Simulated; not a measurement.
**BaReH6: a trial structure relaxed**

The task: take a trial cell of BaReH6 to zero force and stress.

Method: DFT PBE, scalar-relativistic, plane waves, PAW.

1 further run of the same task is left out (it didn't finish).

## (1) The starting structure

Symmetry: P6/mmm, No. 191, hexagonal system. The conventional cell has a = 4.228 Å, b = 4.228 Å, c = 5.695 Å, α = 90.00°, β = 90.00°, γ = 120.00°. Around Ba (site symmetry 6/mmm) lie 6 H at 2.11 Å. Re (site symmetry 6/mmm) has 6 H at 2.11 Å as nearest neighbours. H (site symmetry mmm) is surrounded by 4 H at 2.11 Å and 2 Re at 2.11 Å. H (site symmetry mmm) has 4 H at 2.11 Å and 2 Ba at 2.11 Å as nearest neighbours.

As a file:

```cif
data_structure
_symmetry_space_group_name_H-M 'P6/mmm'
_symmetry_Int_Tables_number 191
_cell_length_a 4.2283
_cell_length_b 4.2283
_cell_length_c 5.6952
_cell_angle_alpha 90.000
_cell_angle_beta 90.000
_cell_angle_gamma 120.000
_cell_volume 88.18
loop_
_atom_site_label
_atom_site_type_symbol
_atom_site_symmetry_multiplicity
_atom_site_Wyckoff_symbol
_atom_site_fract_x
_atom_site_fract_y
_atom_site_fract_z
_atom_site_occupancy
Ba1 Ba 1 b 0.00000 0.00000 0.50000 1
Re1 Re 1 a 0.00000 0.00000 0.00000 1
H1 H 3 f 0.50000 0.00000 0.00000 1
H2 H 3 g 0.50000 0.00000 0.50000 1
```

A structure generator made this guess: random cell by space group and Wyckoff sites (P6/mmm, No. 191). Its size is a rough estimate.

## (2) The guess as it stands, on a coarse mesh

Contents of input.yaml:

```yaml
crystal:
  lattice:
    - [4.22830777, 0.0, 0.0]
    - [-2.11415388, 3.66182194, 0.0]
    - [0.0, 0.0, 5.6952449]
  atoms:
    - { symbol: Ba, position: [0.0, 0.0, 0.5] }
    - { symbol: Re, position: [0.0, 0.0, 0.0] }
    - { symbol: H, position: [0.5, 0.0, 0.0] }
    - { symbol: H, position: [0.0, 0.5, 0.0] }
    - { symbol: H, position: [0.5, 0.5, 0.0] }
    - { symbol: H, position: [0.5, 0.0, 0.5] }
    - { symbol: H, position: [0.0, 0.5, 0.5] }
    - { symbol: H, position: [0.5, 0.5, 0.5] }
basis:
  ecutwfc: 420
kpoints:
  mp_grid: { grid: [6, 6, 4] }
hamiltonian:
  xc: pbe
scf:
  occupations: { method: gaussian, width: 0.1 }
  lower_state_search: "off"
output:
  forces: true
  stress: true
  eigenvalues: true
```

Started as:

```bash
dft run input.yaml --threads 1 --pin off --max-ram 2560MiB --backend cpu --events-out ev --progress --plain --runs-dir out
```

Output, cut to the lines that bear on the results:

```text
[...]
SCF converged after 10 iterations
Free energy (F): -16902.769032 eV
[...]
E sigma→0 (E₀):  -16902.739924 eV
Entropy (-TS):   -0.058217 eV (-7.277 meV/atom)
Fermi energy:    6.600662 eV
[...]
--- Forces (eV/Å), atoms counted from 1 ---
  atom   1  Ba    -0.00000000     0.00000000     0.00000000
  atom   2  Re     0.00000000     0.00000000     0.00000000
  atom   3  H      0.00000000    -0.00000000     0.00000000
  atom   4  H      0.00000000     0.00000000     0.00000000
  atom   5  H     -0.00000000     0.00000000     0.00000000
  atom   6  H     -0.00000000    -0.00000000     0.00000000
  atom   7  H      0.00000000     0.00000000     0.00000000
  atom   8  H      0.00000000    -0.00000000     0.00000000
[...]
--- Stress (GPa, compression-positive) ---
       -4.504167       0.000000      -0.000000
        0.000000      -4.504167       0.000000
       -0.000000       0.000000       3.005520
  P = ⅓ Tr σ = -2.0009 GPa (-20.009 kbar)
--- Band table (eV; the first three rows and the last of 21) ---
  k-point 0: bands = ["-72.7713", "-34.8248", "-34.8248", "-34.3062", "-18.9043", "-4.5335", "-3.9689", "-3.9689", "-0.5781", "2.2876", "3.6606", "3.6606", "5.5462", "5.6018", "5.6018", "6.3846", "6.3846", "10.1728", "12.7808", "12.9140", "12.9140", "14.0915", "14.0915", "14.6497"]
[...]
```

It took 5.6 s on 1 thread of Arm Neoverse N1, shared host; peak memory 0.36 GiB.

The probe gives pressure -2.0 GPa, largest force 0.00 eV/Å, gap on this mesh none (metal). A guess like this is first relaxed loosely on the coarse mesh.

## (3) Coarse relaxation

input.yaml, as its differences from that of step 2:

```diff
@@ -27 +27,6 @@
   eigenvalues: true
+relax:
+  adjacent_minimum: "off"
+  f_tol: 0.04
+  max_steps: 70
+  cell: { stress_tol: 0.4 }
```

Started as:

```bash
dft run input.yaml --threads 1 --pin off --max-ram 2560MiB --backend cpu --events-out ev --progress --plain --runs-dir out
```

Output:

```text
Warning: RAYON_NUM_THREADS=1 ignored (pool sized by the plan → 1); use --threads N
Engine: dft, aarch64-unknown-linux-gnu
Pseudopotentials: kind: paw
Pseudopotential: Ba, paw, valence charge 10, recommended cutoff 420 eV (normal), Ba.paw
Pseudopotential: Re, paw, valence charge 15, recommended cutoff 420 eV (normal), Re.paw
Pseudopotential: H, paw, valence charge 1, recommended cutoff 420 eV (normal), H.paw
Functional definition: PBE
  parameter kappa = 0.804
  parameter beta = 0.06672455060314922
  exchange = pbe_x(kappa = kappa, mu = beta*pi^2/3)
  correlation = pbe_c(beta = beta)
Crystal: 8 atoms, lattice volume = 88.181 Å³
Basis set: ecut = 420 eV, 1705 PW (Γ), exchange–correlation on 60×60×80 points (8 copies of the dense FFT grid, shifted against one another)
Bands: 24, of which v1, the nominal top of the filled ones, is band 16 counted from 1 (15 counted from 0)
Symmetry: 24 space group operations
Space group: P6/mmm (ITA 191), of the structure as read, at distance tolerance 4.5e-5 Å
k-points: 21 of 144
Non-local potential: Ba, projectors of the file, l = 0: 3, l = 1: 2, l = 2: 2, l = 3: 2
Non-local potential: Re, projectors of the file, l = 0: 3, l = 1: 2, l = 2: 2, l = 3: 1
Non-local potential: H, projectors of the file, l = 0: 2, l = 1: 1
PAW form: soft (Blöchl's): semilocal exchange-correlation on the pseudo side does not see the compensation charge
PAW one-centre angular grid: Ba, 194 points (default); XC on 64 Gauss nodes
PAW one-centre angular grid: Re, 590 points (default); XC on 64 Gauss nodes
PAW one-centre angular grid: H, 110 points (default); XC on 64 Gauss nodes
Initial density: superposition of atomic densities (neutral atoms: chi_scale 0, normalization atom), corrected by the library's trained network
Initial wavefunctions: pseudopotential atomic-orbital guess
Functional: x = pbe(κ = 0.804, μ = 0.2195149727645171), c = pbe(β = 0.06672455060314922)
SCF iter   1: F=—  HF=-16902.909585 eV  |F-HF|=—  |Δ(HF+E_count)|=         —  Δρ=2.84e-2  dr2=4.77e-1  ethr=1.77e-3  ⟨swp⟩=7.0  Hψ=2793  notcnv=0  defer=15
preconditioner: auto → Kerker (q_TF=auto, 2.292 Å⁻¹)  [metal: Δε(μ)=0.018 eV  Ē_g=9.014 eV  σ=0.100 eV  W_gap=0.10  n_scr=22 (ndim 8)  ℏωp=18.1 eV  f_vac=0.000  D(μ)=4.32/eV (n_scr^D=40)]
SCF iter   2: F=—  HF=-16902.780635 eV  |F-HF|=—  |Δ(HF+E_count)|=   1.29e-1  Δρ=1.18e-2  dr2=9.91e-2  ethr=1.54e-3  ⟨swp⟩=2.0  Hψ=748  notcnv=0  defer=30
SCF iter   3: F=—  HF=-16902.792299 eV  |F-HF|=—  |Δ(HF+E_count)|=   1.17e-2  Δρ=1.62e-2  dr2=2.37e-1  ethr=3.20e-4  ⟨swp⟩=2.4  Hψ=818  notcnv=0  defer=41  recentre
SCF iter   4: F=—  HF=-16902.769444 eV  |F-HF|=—  |Δ(HF+E_count)|=   2.29e-2  Δρ=3.43e-3  dr2=8.54e-3  ethr=3.20e-4  ⟨swp⟩=1.0  Hψ=501  notcnv=0  defer=42
SCF iter   5: F=—  HF=-16902.769041 eV  |F-HF|=—  |Δ(HF+E_count)|=   4.04e-4  Δρ=7.33e-4  dr2=4.40e-4  ethr=2.75e-5  ⟨swp⟩=1.6  Hψ=535  notcnv=0  defer=44
SCF iter   6: F=—  HF=-16902.769012 eV  |F-HF|=—  |Δ(HF+E_count)|=   2.88e-5  Δρ=1.37e-4  dr2=1.73e-5  ethr=1.42e-6  ⟨swp⟩=1.9  Hψ=496  notcnv=0  defer=44
SCF iter   7: F=—  HF=-16902.769032 eV  |F-HF|=—  |Δ(HF+E_count)|=   2.07e-5  Δρ=5.54e-5  dr2=3.09e-6  ethr=5.60e-8  ⟨swp⟩=1.8  Hψ=556  notcnv=0  defer=49
SCF iter   8: F=—  HF=-16902.769032 eV  |F-HF|=—  |Δ(HF+E_count)|=   1.05e-7  Δρ=3.15e-5  dr2=1.02e-6  ethr=9.96e-9  ⟨swp⟩=1.2  Hψ=453  notcnv=0  defer=49
SCF iter   9: F=—  HF=-16902.769032 eV  |F-HF|=—  |Δ(HF+E_count)|=   7.45e-8  Δρ=1.80e-5  dr2=3.29e-7  ethr=3.31e-9  ⟨swp⟩=1.3  Hψ=454  notcnv=0  defer=49
SCF iter  10: F=-16902.769032 eV  HF=-16902.769032 eV  |F-HF|=1.30e-9  |Δ(HF+E_count)|=   3.67e-8  Δρ=1.10e-6  dr2=1.71e-9  ethr=3.23e-10  ⟨swp⟩=9.9  Hψ=2888  notcnv=0
SCF 1 converged in 10 iterations: F = -16902.769032 eV  dr2 = 1.71e-9
relax step   1: F+E_penalty+E_count = -16902.76903221 eV  Δ(F+E_penalty+E_count) = +0.000e0 eV  max|allowed force component| = 5.423e-31 eV/Å  Δτ_max = 0.0000 Å  P = -2.001 GPa  Ω = 88.181 Å³  (10 SCF iters, dr2 threshold 1.00e-7 eV, accepted)
Crystal: 8 atoms, lattice volume = 83.544 Å³
Basis set: ecut = 420 eV, 1639 PW (Γ), exchange–correlation on 60×60×80 points (8 copies of the dense FFT grid, shifted against one another)
Initial density: handed on by an earlier stage of this run
Initial wavefunctions: those handed on with the density
iter 1 solved again at ethr=1.36e-3 eV; its pass at ethr=3.10e-3 eV (dr2=4.22e-1 eV) is discarded
SCF iter   1: F=—  HF=-16902.895194 eV  |F-HF|=—  |Δ(HF+E_count)|=         —  Δρ=1.85e-2  dr2=4.25e-1  ethr=1.36e-3  ⟨swp⟩=1.7  Hψ=3605  notcnv=0
preconditioner: auto → Kerker (q_TF=auto, 2.313 Å⁻¹)  [metal: Δε(μ)=0.001 eV  Ē_g=9.322 eV  σ=0.100 eV  W_gap=0.01  n_scr=22 (ndim 8)  ℏωp=18.6 eV  f_vac=0.000  D(μ)=10.81/eV (n_scr^D=158)]
SCF iter   2: F=—  HF=-16902.852398 eV  |F-HF|=—  |Δ(HF+E_count)|=   4.28e-2  Δρ=1.12e-2  dr2=2.16e-1  ethr=1.36e-3  ⟨swp⟩=2.0  Hψ=683  notcnv=0
SCF iter   3: F=—  HF=-16902.823306 eV  |F-HF|=—  |Δ(HF+E_count)|=   2.91e-2  Δρ=7.03e-3  dr2=5.04e-2  ethr=6.97e-4  ⟨swp⟩=2.1  Hψ=866  notcnv=0
SCF iter   4: F=—  HF=-16902.818023 eV  |F-HF|=—  |Δ(HF+E_count)|=   5.28e-3  Δρ=1.71e-3  dr2=1.00e-3  ethr=1.63e-4  ⟨swp⟩=1.3  Hψ=684  notcnv=0  defer=1
SCF iter   5: F=—  HF=-16902.818271 eV  |F-HF|=—  |Δ(HF+E_count)|=   2.48e-4  Δρ=6.03e-4  dr2=8.76e-4  ethr=3.24e-6  ⟨swp⟩=2.4  Hψ=747  notcnv=0  defer=1
SCF iter   6: F=—  HF=-16902.818227 eV  |F-HF|=—  |Δ(HF+E_count)|=   4.39e-5  Δρ=2.69e-4  dr2=1.60e-4  ethr=2.83e-6  ⟨swp⟩=1.0  Hψ=452  notcnv=0  defer=1
SCF iter   7: F=—  HF=-16902.818236 eV  |F-HF|=—  |Δ(HF+E_count)|=   9.41e-6  Δρ=7.02e-5  dr2=6.66e-6  ethr=5.17e-7  ⟨swp⟩=1.8  Hψ=469  notcnv=0  defer=1
SCF iter   8: F=-16902.818237 eV  HF=-16902.818237 eV  |F-HF|=7.45e-8  |Δ(HF+E_count)|=   1.20e-6  Δρ=1.85e-5  dr2=4.42e-7  ethr=2.58e-9  ⟨swp⟩=9.2  Hψ=2988  notcnv=0
SCF 2 converged in 8 iterations: F = -16902.818237 eV  dr2 = 4.42e-7
relax step   2: F+E_penalty+E_count = -16902.81823745 eV  Δ(F+E_penalty+E_count) = -4.921e-2 eV  max|allowed force component| = 5.259e-31 eV/Å  Δτ_max = 0.0000 Å  P = +3.256 GPa  Ω = 83.544 Å³  energy of the carried Pulay correction = +4.525e-3 eV  (8 SCF iters, dr2 threshold 8.00e-7 eV, accepted)
Crystal: 8 atoms, lattice volume = 88.375 Å³
Basis set: ecut = 420 eV, 1663 PW (Γ), exchange–correlation on 60×60×80 points (8 copies of the dense FFT grid, shifted against one another)
SCF iter   1: F=—  HF=-16902.930282 eV  |F-HF|=—  |Δ(HF+E_count)|=         —  Δρ=2.05e-2  dr2=1.25e0  ethr=3.10e-3  ⟨swp⟩=6.9  Hψ=2518  notcnv=0  defer=9
preconditioner: auto → Kerker (q_TF=auto, 2.291 Å⁻¹)  [metal: Δε(μ)=0.001 eV  Ē_g=9.004 eV  σ=0.100 eV  W_gap=0.01  n_scr=22 (ndim 8)  ℏωp=18.1 eV  f_vac=0.000  D(μ)=14.26/eV (n_scr^D=238)]
SCF iter   2: F=—  HF=-16902.893386 eV  |F-HF|=—  |Δ(HF+E_count)|=   3.69e-2  Δρ=9.40e-3  dr2=1.94e-1  ethr=3.10e-3  ⟨swp⟩=1.2  Hψ=676  notcnv=0  defer=7
SCF iter   3: F=—  HF=-16902.882254 eV  |F-HF|=—  |Δ(HF+E_count)|=   1.11e-2  Δρ=5.57e-3  dr2=6.11e-2  ethr=6.25e-4  ⟨swp⟩=1.8  Hψ=611  notcnv=0  defer=16
SCF iter   4: F=—  HF=-16902.878934 eV  |F-HF|=—  |Δ(HF+E_count)|=   3.32e-3  Δρ=2.59e-3  dr2=1.64e-2  ethr=1.97e-4  ⟨swp⟩=1.5  Hψ=465  notcnv=0  defer=16
SCF iter   5: F=—  HF=-16902.878052 eV  |F-HF|=—  |Δ(HF+E_count)|=   8.82e-4  Δρ=1.23e-3  dr2=4.34e-3  ethr=5.29e-5  ⟨swp⟩=1.8  Hψ=474  notcnv=0  defer=16
SCF iter   6: F=—  HF=-16902.877712 eV  |F-HF|=—  |Δ(HF+E_count)|=   3.40e-4  Δρ=3.95e-4  dr2=4.75e-4  ethr=1.40e-5  ⟨swp⟩=1.4  Hψ=462  notcnv=0  defer=16
SCF iter   7: F=—  HF=-16902.877668 eV  |F-HF|=—  |Δ(HF+E_count)|=   4.45e-5  Δρ=1.09e-4  dr2=5.38e-5  ethr=1.53e-6  ⟨swp⟩=1.8  Hψ=548  notcnv=0  defer=18
SCF iter   8: F=—  HF=-16902.877664 eV  |F-HF|=—  |Δ(HF+E_count)|=   3.52e-6  Δρ=8.29e-5  dr2=2.78e-5  ethr=1.74e-7  ⟨swp⟩=1.9  Hψ=512  notcnv=0  defer=18
SCF iter   9: F=—  HF=-16902.877662 eV  |F-HF|=—  |Δ(HF+E_count)|=   2.65e-6  Δρ=3.56e-5  dr2=5.04e-6  ethr=8.97e-8  ⟨swp⟩=1.6  Hψ=458  notcnv=0  defer=18
SCF iter  10: F=-16902.877661 eV  HF=-16902.877661 eV  |F-HF|=4.31e-8  |Δ(HF+E_count)|=   5.54e-7  Δρ=3.91e-6  dr2=5.31e-8  ethr=2.58e-9  ⟨swp⟩=10.0  Hψ=2796  notcnv=0
SCF 3 converged in 10 iterations: F = -16902.877661 eV  dr2 = 5.31e-8
relax step   3: F+E_penalty+E_count = -16902.87766095 eV  Δ(F+E_penalty+E_count) = -5.942e-2 eV  max|allowed force component| = 6.533e-31 eV/Å  Δτ_max = 0.0000 Å  P = +0.067 GPa  Ω = 88.375 Å³  energy of the carried Pulay correction = -4.316e-5 eV  (10 SCF iters, dr2 threshold 8.00e-7 eV, accepted)
Crystal: 8 atoms, lattice volume = 89.075 Å³
Basis set: ecut = 420 eV, 1713 PW (Γ), exchange–correlation on 60×60×80 points (8 copies of the dense FFT grid, shifted against one another)
iter 1 solved again at ethr=3.25e-5 eV; its pass at ethr=3.10e-3 eV (dr2=1.01e-2 eV) is discarded
SCF iter   1: F=—  HF=-16902.879994 eV  |F-HF|=—  |Δ(HF+E_count)|=         —  Δρ=2.82e-3  dr2=1.02e-2  ethr=3.25e-5  ⟨swp⟩=2.2  Hψ=3157  notcnv=0
preconditioner: auto → Kerker (q_TF=auto, 2.288 Å⁻¹)  [metal: Δε(μ)=0.008 eV  Ē_g=8.997 eV  σ=0.100 eV  W_gap=0.05  n_scr=22 (ndim 8)  ℏωp=18.0 eV  f_vac=0.000  D(μ)=11.76/eV (n_scr^D=182)]
SCF iter   2: F=—  HF=-16902.878894 eV  |F-HF|=—  |Δ(HF+E_count)|=   1.10e-3  Δρ=9.35e-4  dr2=8.58e-4  ethr=3.25e-5  ⟨swp⟩=1.1  Hψ=509  notcnv=0
SCF iter   3: F=—  HF=-16902.878796 eV  |F-HF|=—  |Δ(HF+E_count)|=   9.76e-5  Δρ=3.82e-4  dr2=3.86e-4  ethr=2.77e-6  ⟨swp⟩=1.6  Hψ=566  notcnv=0
SCF iter   4: F=—  HF=-16902.878762 eV  |F-HF|=—  |Δ(HF+E_count)|=   3.38e-5  Δρ=1.16e-4  dr2=1.67e-5  ethr=1.25e-6  ⟨swp⟩=1.8  Hψ=639  notcnv=0
SCF iter   5: F=—  HF=-16902.878764 eV  |F-HF|=—  |Δ(HF+E_count)|=   1.75e-6  Δρ=6.27e-5  dr2=3.20e-6  ethr=5.39e-8  ⟨swp⟩=2.3  Hψ=791  notcnv=0
SCF iter   6: F=-16902.878764 eV  HF=-16902.878764 eV  |F-HF|=8.71e-9  |Δ(HF+E_count)|=   1.35e-7  Δρ=9.66e-6  dr2=7.16e-8  ethr=2.43e-9  ⟨swp⟩=7.7  Hψ=2636  notcnv=0
SCF 4 converged in 6 iterations: F = -16902.878764 eV  dr2 = 7.16e-8
relax step   4: F+E_penalty+E_count = -16902.87876409 eV  Δ(F+E_penalty+E_count) = -1.103e-3 eV  max|allowed force component| = 9.460e-31 eV/Å  Δτ_max = 0.0000 Å  P = +0.019 GPa  Ω = 89.075 Å³  energy of the carried Pulay correction = -6.618e-4 eV  (6 SCF iters, dr2 threshold 7.52e-7 eV, accepted)
Basis set: ecut = 420 eV, 1713 PW (Γ), exchange–correlation on 60×60×90 points (8 copies of the dense FFT grid, shifted against one another)
Initial wavefunctions: pseudopotential atomic-orbital guess (no wavefunctions were taken with the density)
iter 1 solved again at ethr=1.11e-7 eV; its pass at ethr=3.10e-3 eV (dr2=3.45e-5 eV) is discarded
SCF iter   1: F=—  HF=-16902.880033 eV  |F-HF|=—  |Δ(HF+E_count)|=         —  Δρ=2.65e-4  dr2=3.72e-6  ethr=1.11e-7  ⟨swp⟩=3.9  Hψ=4085  notcnv=0
preconditioner: auto → Kerker (q_TF=auto, 2.288 Å⁻¹)  [metal: Δε(μ)=0.010 eV  Ē_g=8.996 eV  σ=0.100 eV  W_gap=0.05  n_scr=22 (ndim 8)  ℏωp=18.0 eV  f_vac=0.000  D(μ)=10.69/eV (n_scr^D=146)]
SCF iter   2: F=—  HF=-16902.880584 eV  |F-HF|=—  |Δ(HF+E_count)|=   5.50e-4  Δρ=1.38e-4  dr2=1.12e-6  ethr=1.20e-8  ⟨swp⟩=2.1  Hψ=764  notcnv=0
SCF iter   3: F=—  HF=-16902.880780 eV  |F-HF|=—  |Δ(HF+E_count)|=   1.96e-4  Δρ=7.71e-6  dr2=4.15e-8  ethr=3.63e-9  ⟨swp⟩=2.0  Hψ=781  notcnv=0
SCF iter   4: F=—  HF=-16902.880780 eV  |F-HF|=—  |Δ(HF+E_count)|=   1.15e-8  Δρ=3.53e-6  dr2=6.25e-9  ethr=1.34e-10  ⟨swp⟩=1.8  Hψ=606  notcnv=0
iter 5 did not close the SCF: its close was put off for the readings that it lacked (scf_convergence_deferred on its scf_iter line)
SCF iter   5: F=-16902.880780 eV  HF=-16902.880780 eV  |F-HF|=3.88e-9  |Δ(HF+E_count)|=   2.43e-8  Δρ=1.32e-6  dr2=1.29e-9  ethr=2.02e-11  ⟨swp⟩=1.3  Hψ=510  notcnv=0
SCF iter   6: F=-16902.880780 eV  HF=-16902.880780 eV  |F-HF|=1.09e-10  |Δ(HF+E_count)|=   4.09e-9  Δρ=3.90e-7  dr2=1.80e-10  ethr=4.17e-12  ⟨swp⟩=3.6  Hψ=1869  notcnv=0
SCF 5 converged in 6 iterations: F = -16902.880780 eV  dr2 = 1.80e-10
relax step   5: F+E_penalty+E_count = -16902.88077955 eV  Δ(F+E_penalty+E_count) = -2.015e-3 eV  max|allowed force component| = 5.054e-31 eV/Å  Δτ_max = 0.0000 Å  P = +0.041 GPa  Ω = 89.075 Å³  stress off target by 2.43e-1 GPa  SCF on the basis re-selected at this cell (its energy is not comparable with the rows above)  (6 SCF iters)
basis re-selected at this cell: Δ(F+E_penalty+E_count) = -2.015e-3 eV, ΔP = +0.022 GPa vs the last step (what re-selecting the basis moved, of the pressure what is left beyond the Pulay correction that the steps carried, after the strain that the cell walked since its last selection, with what the two solves' SCF thresholds leave and, on support functions, any second-order correction that the steps lacked; it is no measure of the basis error at this ecutwfc). The dense FFT grid was sized anew with the basis: this SCF ran on 30×30×45 points, the steps before it on 30×30×40, so part of this shift can come from that change (see relax.cell in the input reference). This SCF's stress stands 2.43e-1 GPa from its target on what of the cell is left free (relax.cell.stress_tol is 4.00e-1 GPa) and its largest allowed force component is 5.05e-31 eV/Å (relax.f_tol is 4.00e-2 eV/Å): within both
SCF converged after 6 iterations
Free energy (F): -16902.880780 eV
Harris-Foulkes:  -16902.880780 eV  (|F-HF|=1.09e-10)
Internal energy: -16902.827337 eV  (E = F + TS)
E sigma→0 (E₀):  -16902.854058 eV
Entropy (-TS):   -0.053443 eV (-6.680 meV/atom)
Fermi energy:    6.622099 eV
--- Per-component energies (eV) ---
  E_band       = -353.025539
  E_kinetic    = 783.566261
  E_local      = -2017.489335  (includes V_loc(G=0)·N_el)
  E_nonlocal   = 121.096261
  E_hartree    = 722.504470
  E_xc         = -619.484593
  E_vxc        = -501.587681  (∫ρ·V_xc dr)
  E_paw        = -13889.236041  (= ΣΔE_a)
  E_vpaw       = -183.613808  (= ΣTr[D̂ρ^β])
  E_aug_tail   = -0.006650  (compensation charges beyond the density's cutoff)
  E_ewald      = -2003.777709
  E_smearing   = -0.053443  (= −TS)
  E_closure    = 0.000000  (closes the sum)
  Σ components = -16902.880780   (vs F -16902.880780, Δ=0.00e0)
--- Forces (eV/Å), atoms counted from 1 ---
  atom   1  Ba     0.00000000     0.00000000     0.00000000
  atom   2  Re     0.00000000    -0.00000000     0.00000000
  atom   3  H      0.00000000    -0.00000000     0.00000000
  atom   4  H      0.00000000     0.00000000     0.00000000
  atom   5  H     -0.00000000     0.00000000     0.00000000
  atom   6  H      0.00000000     0.00000000     0.00000000
  atom   7  H     -0.00000000     0.00000000     0.00000000
  atom   8  H     -0.00000000    -0.00000000     0.00000000
  max |Σ_I F_I| component: 2.30e-31 eV/Å
--- Stress (GPa, compression-positive) ---
       -0.059393       0.000000      -0.000000
        0.000000      -0.059393      -0.000000
       -0.000000      -0.000000       0.242771
  P = ⅓ Tr σ = 0.0413 GPa (0.413 kbar)
--- Band table (eV; the first three rows and the last of 21) ---
  k-point 0: bands = ["-72.8179", "-34.8730", "-34.8730", "-34.3009", "-18.9551", "-4.4516", "-4.0004", "-4.0004", "-0.9454", "1.9732", "3.4935", "3.4935", "5.2970", "5.2970", "5.6047", "6.6372", "6.6372", "9.6777", "12.7813", "13.4220", "13.4220", "14.3148", "14.3148", "14.4659"]
  k-point 1: bands = ["-72.8179", "-34.8730", "-34.8730", "-34.3010", "-18.9488", "-4.6033", "-4.0048", "-4.0048", "-0.8185", "1.9125", "3.5179", "3.5179", "5.2515", "5.2515", "6.2408", "6.7553", "6.7553", "9.5268", "12.8895", "12.8969", "12.8969", "13.3962", "13.3962", "13.5245"]
  k-point 2: bands = ["-72.8179", "-34.8730", "-34.8730", "-34.3011", "-18.9425", "-4.7432", "-4.0091", "-4.0091", "-0.6997", "1.8379", "3.5433", "3.5433", "5.2050", "5.2050", "6.8839", "6.8839", "7.5512", "8.4566", "12.2684", "12.2684", "13.0228", "13.1492", "13.3737", "13.3737"]
  k-point 20: bands = ["-72.8177", "-34.8823", "-34.8823", "-34.3002", "-18.7698", "-5.3850", "-5.3850", "-4.5254", "2.3762", "2.3762", "4.2112", "6.0623", "6.0623", "6.4237", "6.4237", "6.6165", "7.4709", "7.4709", "7.6898", "10.4558", "11.0456", "11.0456", "12.9808", "15.2641"]
--- Relaxed structure (4 steps of the walk, 4 accepted, 1 SCFs on fresh bases) ---
  F+E_penalty+E_count = -16902.88077955 eV   max|allowed force component| = 5.054e-31 eV/Å   (the final SCF, on the basis selected at the relaxed cell)
  cell:  # Å, volume = 89.0753 Å³
    - [4.129253888794341, -2.8191251808986097e-9, -1.9099746595762355e-27]
    - [-2.0646269419557357, 3.5760387677811445, 2.4227897408781436e-18]
    - [1.5607253934577625e-33, 3.7681736384037364e-18, 6.032307927673408]
  atoms:
    - { symbol: Ba, position: [-1.4444474582904269e-34, 1.925929944387236e-34, 0.5] }
    - { symbol: Re, position: [2.215907440581904e-34, 2.4770259239234536e-34, 1.8546030753437107e-68] }
    - { symbol: H, position: [0.5, 1.668179561326014e-46, 0.0] }
    - { symbol: H, position: [-5.551115123125783e-17, 0.5, 0.0] }
    - { symbol: H, position: [0.5, 0.5000000000000001, 4.81482486096809e-35] }
    - { symbol: H, position: [0.5, 8.261142162835427e-27, 0.5] }
    - { symbol: H, position: [-5.577458333309794e-17, 0.5, 0.5] }
    - { symbol: H, position: [0.5, 0.5000000000000001, 0.5] }
```

Wall time 28 s (1 thread of Arm Neoverse N1, shared host); peak memory 0.38 GiB.

Relaxation path:

```
step  energy from step 1 (eV/cell)  largest force component (eV/Å)  pressure (GPa)  volume (Å³)
   1                        0.0000                          0.0000           -2.00        88.18
   2                       -0.0492                          0.0000            3.26        83.54
   3                       -0.1086                          0.0000            0.07        88.37
   4                       -0.1097                          0.0000            0.02        89.08
   5                       -0.1117                          0.0000            0.04        89.08
```

Step 1 is the start. Step 5 repeats the geometry before it on a plane-wave basis chosen anew for that cell, so its energy need not be comparable with the rows above.

|  | before | after | change |
| --- | --- | --- | --- |
| a (Å) | 4.228 | 4.129 | -2.3 % |
| b (Å) | 4.228 | 4.129 | -2.3 % |
| c (Å) | 5.695 | 6.032 | +5.9 % |
| volume (Å³/atom) | 11.02 | 11.13 | +1.0 % |
| shortest distance (Å) | 2.114 | 2.065 | -2.3 % |
| space group (0.01 Å) | P6/mmm | P6/mmm | same |

Forces and stress were held to the start's 24 operations: a distortion of lower symmetry was not tested.

(Continued in part 2 of 3.)
